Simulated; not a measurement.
# BFH4SeSi: ladder of methods at one geometry, by script

How do the methods compare on BFH4SeSi, in result and in cost? A script is to give a ladder of methods at one geometry; the system is BFH4SeSi. SMILES: FB([SiH3])[SeH].

All numbers are computed with the Python package of the program. The levels of theory stand in the script.

### Step 1. The system

Bond lengths: F1–B2 1.463 Å, B2–Si3 1.932 Å, B2–Se4 1.959 Å, Si3–H5 1.470 Å, Si3–H6 1.480 Å, Si3–H7 1.531 Å, Se4–H8 1.506 Å. Angles: F1–B2–Si3 120.4°, F1–B2–Se4 121.0°, Si3–B2–Se4 118.4°, B2–Si3–H5 110.7°, B2–Si3–H6 110.5°, B2–Si3–H7 108.7°, H5–Si3–H6 110.9°, H5–Si3–H7 108.4°, H6–Si3–H7 107.7°, B2–Se4–H8 92.6°.

No structure file is read: the coordinates are typed or built in the script.

### Step 2. The code

Contents of bfh4sesi_methods.py:

```python
"""One geometry of BFH4SeSi, method by method."""

import dft as az

geometry_ang = [
    ("F", (-0.4122, -0.4694, 2.0954)),
    ("B", (-0.5141, -0.3342, 0.6425)),
    ("Si", (0.5593, 0.9692, -0.297)),
    ("Se", (-1.6385, -1.5467, -0.4072)),
    ("H", (0.3671, 0.8519, -1.7495)),
    ("H", (0.2372, 2.3366, 0.1685)),
    ("H", (2.035, 0.7074, 0.0168)),
    ("H", (-0.5416, -2.5719, -0.5253)),
]
mol = az.Crystal.molecule()
for symbol, xyz in geometry_ang:
    mol = mol.atom(symbol, xyz)

setup = (
    mol.calculation()
    .basis(gaussian="def2-SVP")
    .accuracy("medium")
)

methods = ["mp2", "ccsd", "ccsd_t"]
reports = [setup.correlation(m).run(threads=1, backend="cpu").report for m in methods]
print(f"Hartree-Fock reference {reports[0]['reference_energy_ev'] / 27.211386246:.6f} Ha")
best = reports[-1]["free_energy_ev"] - reports[-1]["reference_energy_ev"]
for method, each in zip(methods, reports):
    gained = each["free_energy_ev"] - each["reference_energy_ev"]
    print(f"{method:8s} total {each['free_energy_ev'] / 27.211386246:.6f} Ha  correlation {gained:9.4f} eV  ({100 * gained / best:.1f} % of the last)")
```

### Step 3. What the engine is handed

The package turns the script's settings into the engine's input (first run):

```yaml
crystal:
  periodic: [false, false, false]
  atoms:
    - { symbol: F, position_ang: [-0.4122, -0.4694, 2.0954] }
    - { symbol: B, position_ang: [-0.5141, -0.3342, 0.6425] }
    - { symbol: Si, position_ang: [0.5593, 0.9692, -0.297] }
    - { symbol: Se, position_ang: [-1.6385, -1.5467, -0.4072] }
    - { symbol: H, position_ang: [0.3671, 0.8519, -1.7495] }
    - { symbol: H, position_ang: [0.2372, 2.3366, 0.1685] }
    - { symbol: H, position_ang: [2.035, 0.7074, 0.0168] }
    - { symbol: H, position_ang: [-0.5416, -2.5719, -0.5253] }
accuracy: medium
basis:
  gaussian:
    orbitals: def2-SVP
correlation:
  method: mp2
```

### Step 4. Launch

Run with:

```console
> python bfh4sesi_methods.py
```

What it wrote:

```text
Hartree-Fock reference -2814.762127 Ha
mp2      total -2815.369860 Ha  correlation  -16.5372 eV  (91.8 % of the last)
ccsd     total -2815.407642 Ha  correlation  -17.5653 eV  (97.5 % of the last)
ccsd_t   total -2815.424224 Ha  correlation  -18.0166 eV  (100.0 % of the last)
```

Run time: 30 s. Hardware: 1 thread of Arm Neoverse V1, shared host; peak memory 0.42 GiB.

### Step 5. What changed from run to run

The engine's inputs for the other runs:

Run 2, against run 1:

```diff
@@ -17 +17 @@
-  method: mp2
+  method: ccsd
```

Run 3, against run 1:

```diff
@@ -17 +17 @@
-  method: mp2
+  method: ccsd_t
```

### Step 6. What each run gave

The 3 runs, in the order started:

```tsv
run	method	energy (eV)	iterations in all	CPU time (s)
1	mp2	-76610.1167	11	2.4
2	ccsd	-76611.1448	17	11
3	ccsd_t	-76611.5960	17	17
```

Correlation energies (total less mean field):

```tsv
method	correlation (eV)	share of the last	miss against the last (eV)	CPU time (s)
mp2	-16.537	91.8 %	+1.479	2.4
ccsd	-17.565	97.5 %	+0.451	11
ccsd_t	-18.017	100.0 %	+0.000	17
```

### Step 7. Outcome

```
                    quantity       value
               runs compared           3
correlation energy, last run  -18.017 eV
```

**Reading.** mp2 catches 92 % of the correlation energy of ccsd_t. In CPU time, run 3 (ccsd_t) cost about 6.8 times as much as run 1 (mp2). What to keep in mind:
- The geometry is a force-field or estimated start, not a minimum of this method, and the basis set is short of its limit. A lower total doesn't mark the better method: functionals have no common bound, and MP2 and coupled cluster aren't variational.
- Inner cores stay frozen; a filled d shell under the valence of the heavier atoms is correlated with it.
